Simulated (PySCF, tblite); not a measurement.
# C₅H₇F₃Ge: geometry, infrared bands and NMR shifts

Aim: predict the infrared bands and NMR shifts of C₅H₇F₃Ge (`FC(F)C1=C[C@H](F)[GeH2][CH2]1`).

Computed with tblite 0.8.0 and PySCF 2.14.0, with density-fitted response routines of our own, on a single molecule in the gas phase. Atoms count from 0, in the outputs and in this text.

## (1) The starting structure

16 atoms, charge 0, multiplicity 1; geometry from: force field or distance geometry start.

Bonds of the start (Å): F0–C1 1.38, C1–C2 1.51, C2–C3 1.35, C3–C4 1.50, C4–F5 1.38, C4–F6 1.38, C3–C7 1.49, C7–Ge8 1.93, Ge8–C1 1.91, C1–H9 1.12, C2–H10 1.08, C4–H11 1.11, C7–H12 1.10, C7–H13 1.10, Ge8–H14 1.55, Ge8–H15 1.56.

## (2) Optimising the geometry with GFN2-xTB

Job settings and geometry (Å):

```
{"job": {"kind": "relax", "xc": "GFN2-xTB", "basis": "xTB"}, "charge": 0, "multiplicity": 1}
F     -2.119000    -1.698700     0.735500
C     -1.542300    -0.447800     0.849400
C     -0.046100    -0.602800     1.011100
C      0.750900    -0.051700     0.066800
C      2.245200    -0.181300     0.185900
F      2.606700    -1.514200     0.168900
F      2.686200     0.414200     1.345500
C      0.128400     0.674500    -1.072700
Ge    -1.770600     0.551300    -0.763800
H     -1.967700     0.094700     1.729200
H      0.349400    -1.137700     1.857900
H      2.731300     0.324000    -0.678700
H      0.375900     0.176500    -2.026300
H      0.447000     1.731700    -1.087700
H     -2.487300    -0.273400    -1.858500
H     -2.395300     1.949600    -0.473800
```

Command:

```sh
OMP_NUM_THREADS=1 python probes_run.py task.json out
```

The driver reads the jobs from task.json and runs them one after another.

Log:

```text
step      E/eV     max force
  0    -825.83940    2.193
  1    -825.98405    1.497
  2    -826.04874    0.551
  3    -826.07623    0.434
  4    -826.10911    0.373
  5    -826.12107    0.289
  6    -826.13569    0.292
  7    -826.14470    0.255
  8    -826.15205    0.183
  9    -826.15484    0.092
 10    -826.15591    0.080
 11    -826.15668    0.072
 12    -826.15764    0.078
 13    -826.15839    0.071
 14    -826.15885    0.059
 15    -826.15914    0.048
 16    -826.15940    0.042
 17    -826.15957    0.027
 18    -826.15966    0.026
 19    -826.15972    0.020
 20    -826.15979    0.025
 21    -826.15989    0.028
 22    -826.15999    0.024
 23    -826.16006    0.026
 24    -826.16011    0.022
 25    -826.16016    0.017
 26    -826.16022    0.020
 27    -826.16028    0.019
 28    -826.16034    0.015
 29    -826.16039    0.016
 30    -826.16044    0.017
 31    -826.16049    0.020
 32    -826.16054    0.022
 33    -826.16058    0.016
 34    -826.16062    0.016
 35    -826.16066    0.016
 36    -826.16070    0.019
 37    -826.16075    0.021
 38    -826.16080    0.017
 39    -826.16087    0.021
 40    -826.16099    0.027
 41    -826.16122    0.045
 42    -826.16161    0.065
 43    -826.16216    0.079
 44    -826.16280    0.085
 45    -826.16380    0.097
 46    -826.16493    0.108
 47    -826.16652    0.123
 48    -826.16412    0.294
 49    -826.16893    0.091
 50    -826.16997    0.070
 51    -826.17179    0.143
 52    -826.17261    0.078
 53    -826.17381    0.069
 54    -826.17629    0.098
 55    -826.17723    0.083
 56    -826.17841    0.090
 57    -826.17953    0.078
 58    -826.17736    0.245
 59    -826.18040    0.060
 60    -826.18075    0.059
 61    -826.18207    0.104
 62    -826.18269    0.079
 63    -826.18386    0.076
 64    -826.18423    0.073
 65    -826.18491    0.062
 66    -826.18534    0.058
 67    -826.18587    0.062
 68    -826.18630    0.052
 69    -826.18668    0.040
 70    -826.18709    0.036
 71    -826.18743    0.038
 72    -826.18767    0.042
 73    -826.18799    0.044
 74    -826.18832    0.045
 75    -826.18865    0.051
 76    -826.18890    0.045
 77    -826.18910    0.044
 78    -826.18930    0.039
 79    -826.18955    0.051
 80    -826.18983    0.057
 81    -826.19014    0.062
 82    -826.19048    0.067
 83    -826.19091    0.066
 84    -826.19131    0.134
 85    -826.19174    0.156
 86    -826.19265    0.080
 87    -826.19332    0.029
 88    -826.19387    0.035
 89    -826.19409    0.037
 90    -826.19446    0.040
 91    -826.19482    0.040
 92    -826.19509    0.088
 93    -826.19527    0.055
 94    -826.19556    0.035
 95    -826.19587    0.039
 96    -826.19621    0.049
 97    -826.19645    0.051
 98    -826.19671    0.033
 99    -826.19691    0.036
100    -826.19731    0.040
101    -826.19780    0.043
102    -826.19850    0.046
103    -826.19910    0.047
104    -826.19950    0.044
105    -826.19981    0.051
106    -826.20016    0.043
107    -826.20053    0.040
108    -826.20088    0.051
109    -826.20120    0.050
110    -826.20155    0.050
111    -826.20200    0.052
112    -826.20249    0.059
113    -826.20292    0.054
114    -826.20319    0.039
115    -826.20344    0.040
116    -826.20367    0.041
117    -826.20390    0.030
118    -826.20404    0.031
119    -826.20417    0.031
120    -826.20428    0.023
121    -826.20438    0.024
122    -826.20446    0.024
123    -826.20452    0.021
124    -826.20459    0.019
125    -826.20467    0.020
126    -826.20476    0.025
127    -826.20484    0.019
128    -826.20489    0.020
129    -826.20492    0.016
130    -826.20494    0.010
```

Relaxation path: (not every step is listed)

| step | energy from step 0 (eV) | largest force (eV/Å) |
| --- | --- | --- |
| 0 | 0.0000 | 2.1934 |
| 1 | -0.1447 | 1.4970 |
| 2 | -0.2093 | 0.5510 |
| 3 | -0.2368 | 0.4339 |
| 4 | -0.2697 | 0.3726 |
| 5 | -0.2817 | 0.2889 |
| 6 | -0.2963 | 0.2918 |
| 7 | -0.3053 | 0.2554 |
| 8 | -0.3127 | 0.1834 |
| 19 | -0.3203 | 0.0197 |
| 30 | -0.3210 | 0.0167 |
| 41 | -0.3218 | 0.0450 |
| 52 | -0.3332 | 0.0776 |
| 63 | -0.3445 | 0.0755 |
| 74 | -0.3489 | 0.0446 |
| 85 | -0.3523 | 0.1560 |
| 96 | -0.3568 | 0.0494 |
| 107 | -0.3611 | 0.0397 |
| 118 | -0.3646 | 0.0314 |
| 125 | -0.3653 | 0.0201 |
| 126 | -0.3654 | 0.0249 |
| 127 | -0.3654 | 0.0187 |
| 128 | -0.3655 | 0.0198 |
| 129 | -0.3655 | 0.0164 |
| 130 | -0.3655 | 0.0099 |

Distances of close pairs at the start and the end, largest changes first:

| bond | before (Å) | after (Å) | change (Å) |
| --- | --- | --- | --- |
| C1–Ge8 | 1.911 | 2.001 | +0.090 |
| C7–Ge8 | 1.928 | 1.986 | +0.058 |
| Ge8–H15 | 1.559 | 1.502 | -0.057 |
| Ge8–H14 | 1.547 | 1.498 | -0.049 |
| C4–F5 | 1.381 | 1.352 | -0.029 |
| C2–C3 | 1.353 | 1.326 | -0.027 |
| C1–H9 | 1.118 | 1.095 | -0.023 |
| C1–C2 | 1.513 | 1.495 | -0.018 |

The next job starts from the end point, and lists it.

## (3) Harmonic vibrations with GFN2-xTB

Job settings and geometry (Å):

```
{"job": {"kind": "ir", "xc": "GFN2-xTB", "basis": "xTB"}, "charge": 0, "multiplicity": 1}
F     -2.213801    -1.730233     0.705764
C     -1.560991    -0.512687     0.852510
C     -0.084643    -0.731212     0.944168
C      0.719539    -0.104761     0.095738
C      2.213375    -0.269567     0.115353
F      2.634132    -1.079231     1.112814
F      2.824288     0.930658     0.320042
C      0.182443     0.846371    -0.935224
Ge    -1.784373     0.619737    -0.781844
H     -1.950656    -0.083849     1.781488
H      0.282757    -1.425988     1.684330
H      2.606939    -0.673066    -0.833884
H      0.592382     0.614521    -1.919132
H      0.494824     1.864019    -0.694543
H     -2.419138    -0.151391    -1.898366
H     -2.544677     1.895621    -0.560623
```

Log:

```text
mode    cm-1     km/mol
  1      27.2      2.27
  2      46.8      0.37
  3     104.4      5.23
  4     165.0      3.27
  5     216.6      2.75
  6     228.2     10.22
  7     273.1      6.09
  8     400.2     22.14
  9     409.1      1.75
 10     457.9      6.06
 11     483.0     15.76
 12     516.4      9.42
 13     531.1     18.09
 14     594.1    112.49
 15     626.2      5.68
 16     642.6     25.23
 17     691.3     95.46
 18     772.1     42.85
 19     811.7    170.48
 20     836.4     26.45
 21     893.8      4.52
 22     988.8     91.48
 23    1009.1     97.96
 24    1042.0     88.84
 25    1050.5     15.95
 26    1089.0     28.12
 27    1128.0     54.57
 28    1145.2      9.98
 29    1207.3      3.86
 30    1244.1     11.51
 31    1254.7     31.90
 32    1257.3     16.22
 33    1299.6     14.94
 34    1430.9     10.62
 35    1714.5     15.23
 36    1976.4    211.17
 37    2051.4    428.56
 38    2856.0     29.88
 39    2904.5     27.04
 40    2952.8     17.69
 41    2975.0     14.30
 42    3092.2      8.14
```

Which atoms move in the most intense modes:

| cm⁻¹ | km/mol | atoms |
| --- | --- | --- |
| 594 | 112.5 | H14 47 %, H15 42 % |
| 691 | 95.5 | C4 27 %, C7 22 %, H12 12 % |
| 812 | 170.5 | H15 46 %, H14 44 % |
| 989 | 91.5 | C1 54 %, F0 30 % |
| 1009 | 98.0 | C4 55 %, F6 27 % |
| 1042 | 88.8 | C4 26 %, F5 18 %, C3 15 %, H10 10 % |
| 1976 | 211.2 | H15 68 %, H14 31 % |
| 2051 | 428.6 | H14 68 %, H15 31 % |

## (4) Shielding tensors: PBE0/pcSseg-1

Same as in step 3 but for these lines:

```diff
@@ -1,2 +1,2 @@
-{"job": {"kind": "ir", "xc": "GFN2-xTB", "basis": "xTB"}, "charge": 0, "multiplicity": 1}
+{"job": {"kind": "nmr", "xc": "PBE0", "basis": "pcSseg-1"}, "charge": 0, "multiplicity": 1}
 F     -2.213801    -1.730233     0.705764
```

Level: GIAO PBE0/pcSseg-1 NMR shielding, non-relativistic, gas phase.

Log:

```text
coarse grid: 66520 points
cycle   1  E = -2570.0567591830  dE =  5.951e-01  |g| = 1.152e+00  |ddm| = 3.821e+00
cycle   2  E = -2569.9411909657  dE =  1.156e-01  |g| = 1.425e+00  |ddm| = 1.507e+00
cycle   3  E = -2570.1998143809  dE = -2.586e-01  |g| = 1.602e-01  |ddm| = 9.968e-01
cycle   4  E = -2570.2029795190  dE = -3.165e-03  |g| = 7.504e-02  |ddm| = 1.652e-01
cycle   5  E = -2570.2039041117  dE = -9.246e-04  |g| = 1.616e-02  |ddm| = 7.152e-02
cycle   6  E = -2570.2039626975  dE = -5.859e-05  |g| = 5.584e-03  |ddm| = 1.758e-02
cycle   7  E = -2570.2039691732  dE = -6.476e-06  |g| = 9.985e-04  |ddm| = 5.222e-03
final grid: 141496 points
cycle   8  E = -2570.2039621832  dE =  1.489e-07  |g| = 1.411e-03  |ddm| = 2.433e-03
cycle   9  E = -2570.2039616799  dE =  5.033e-07  |g| = 2.141e-03  |ddm| = 2.514e-03
cycle  10  E = -2570.2039625819  dE = -9.019e-07  |g| = 1.651e-04  |ddm| = 1.532e-03
cycle  11  E = -2570.2039625881  dE = -6.263e-09  |g| = 3.506e-05  |ddm| = 1.615e-04
cycle  12  E = -2570.2039625884  dE = -2.592e-10  |g| = 7.309e-06  |ddm| = 3.680e-05
converged SCF energy = -2570.2039625884

GIAO shielding tensors (ppm)
atom      isotropic    diamagn.    paramagn.     s11        s22        s33       span
  0 F      399.133     473.068     -73.935    352.179    412.212    433.010     80.831
  1 C       90.497     248.039    -157.543     46.491     81.502    143.498     97.008
  2 C       46.574     253.096    -206.522    -51.803     50.015    141.510    193.314
  3 C       37.280     265.507    -228.227    -61.109     48.869    124.082    185.191
  4 C       66.220     235.373    -169.153     47.057     69.070     82.533     35.476
  5 F      317.697     471.540    -153.843    219.392    352.443    381.256    161.864
  6 F      307.133     471.252    -164.119    200.550    340.584    380.266    179.716
  7 C      170.705     249.258     -78.554    153.606    163.551    194.957     41.351
  8 Ge    1445.746    2753.506   -1307.760   1332.551   1442.727   1561.958    229.407
  9 H       25.570      29.531      -3.961     22.477     25.723     28.509      6.032
 10 H       24.762      31.939      -7.178     21.523     24.619     28.142      6.619
 11 H       25.250      26.993      -1.743     22.940     24.798     28.013      5.073
 12 H       29.898      30.093      -0.195     24.417     28.460     36.816     12.399
 13 H       29.664      29.762      -0.098     23.594     28.486     36.913     13.319
 14 H       27.330      28.182      -0.852     21.246     21.759     38.983     17.737
 15 H       27.113      28.248      -1.136     20.727     21.475     39.135     18.407
```

Wall time 71 s (1 thread of Arm Neoverse N1, shared host); peak memory 1 GiB.

Shifts follow as δ = σ(reference) − σ, with reference shieldings (ppm) from runs at the same level and on the same kind of geometry: 1H TMS 31.72, 13C TMS 186.9, 19F CFCl3 170.9, 73Ge GeMe4 1331. The references are single molecules in the gas phase, so shifts against H2O, NH3, PH3, H3PO4 or CFCl3 are not on the usual liquid scales and can be off by tens of ppm.

| atoms | environment | σ (ppm) | δ (ppm) |
| --- | --- | --- | --- |
| C3 | fully substituted alkene carbon | 37.3 | 149.6 |
| C2 | alkene CH | 46.6 | 140.4 |
| C4 | allylic sp3 CH bonded to 2 F | 66.2 | 120.7 |
| C1 | allylic sp3 CH bonded to F and Ge | 90.5 | 96.4 |
| C7 | allylic sp3 CH2 bonded to Ge | 170.7 | 16.2 |
| H10 | hydrogen on an alkene CH | 24.76 | 6.96 |
| H11 | hydrogen on an allylic sp3 CH bonded to 2 F | 25.25 | 6.47 |
| H9 | hydrogen on an allylic sp3 CH bonded to F and Ge | 25.57 | 6.15 |
| H15 | hydrogen on a germanium bonded to 2 C, in a 5-membered ring | 27.11 | 4.60 |
| H14 | hydrogen on a germanium bonded to 2 C, in a 5-membered ring | 27.33 | 4.39 |
| H13 | hydrogen on an allylic sp3 CH2 bonded to Ge | 29.66 | 2.05 |
| H12 | hydrogen on an allylic sp3 CH2 bonded to Ge | 29.90 | 1.82 |
| F6 | fluorine of a CF2 group | 307.1 | -136.2 |
| F5 | fluorine of a CF2 group | 317.7 | -146.8 |
| F0 | fluorine on an sp3 carbon | 399.1 | -228.2 |
| Ge8 | germanium bonded to 2 C, 2 H, in a 5-membered ring | 1446 | -115 |

The run also stored atomic charges by several schemes (e):

| atoms | Mulliken | IAO | Hirshfeld | ESP fit |
| --- | --- | --- | --- | --- |
| F0 | -0.34 | -0.33 | -0.13 | -0.25 |
| C1 | -0.03 | -0.06 | -0.02 | 0.15 |
| C2 | 0.01 | -0.16 | -0.06 | -0.20 |
| C3 | -0.47 | -0.02 | -0.02 | 0.00 |
| C4 | 0.66 | 0.44 | 0.15 | 0.22 |
| F5 | -0.29 | -0.30 | -0.09 | -0.19 |
| F6 | -0.31 | -0.31 | -0.11 | -0.19 |
| C7 | -0.40 | -0.52 | -0.16 | -0.26 |
| Ge8 | 0.50 | 0.62 | 0.35 | 0.27 |

Mayer bond orders: F0–C1 0.82, C1–C2 0.97, C2–C3 1.81, C3–C4 1.00, C4–F5 0.97, C4–F6 0.95, C3–C7 1.00, C7–Ge8 0.92, Ge8–C1 0.87.

Ring of atoms C1, C2, C3, C7, Ge8: NICS(0) -2.8, NICS(1) -3.5, NICS(1)zz -1.2 ppm (means of both faces).

## (5) What came out

| quantity | value |
| --- | --- |
| strongest single infrared mode (GFN2-xTB) | 2051 cm⁻¹, 429 km/mol |
| zero-point energy (GFN2-xTB) | 64.9 kcal/mol |
| 13C shifts against TMS (PBE0/pcSseg-1) | 149.6, 140.4, 120.7, 96.4, 16.2 ppm |
| 1H shifts against TMS (PBE0/pcSseg-1) | 6.96, 6.47, 6.15, 4.60, 4.39, 2.05, 1.82 ppm |
| 19F shifts against CFCl3 (PBE0/pcSseg-1) | -136.2, -146.8, -228.2 ppm |
| 73Ge shifts against GeMe4 (PBE0/pcSseg-1) | -115 ppm |

What this shows: The optimisation took 130 steps and gained 0.366 eV; among the close pairs (by a distance rule), C1–Ge8 changed most, from 1.911 to 2.001 Å. No mode is imaginary among the 42: a minimum at this level. The strongest single mode, at 2051 cm⁻¹, moves mainly H14. Unscaled tight-binding wavenumbers are off by several per cent, some by more. Its intensities can rank the bands wrongly. H10 (hydrogen on an alkene CH) lies farthest downfield among hydrogen, at 6.96 ppm; attached to an sp2 carbon and in the plane of the double bond. At PBE0/pcSseg-1: Shielding is most anisotropic at Ge8 (span 229 ppm, paramagnetic term -1308 ppm). Spin-orbit coupling is left out, which matters for shieldings and couplings at and beside the heavy atoms.
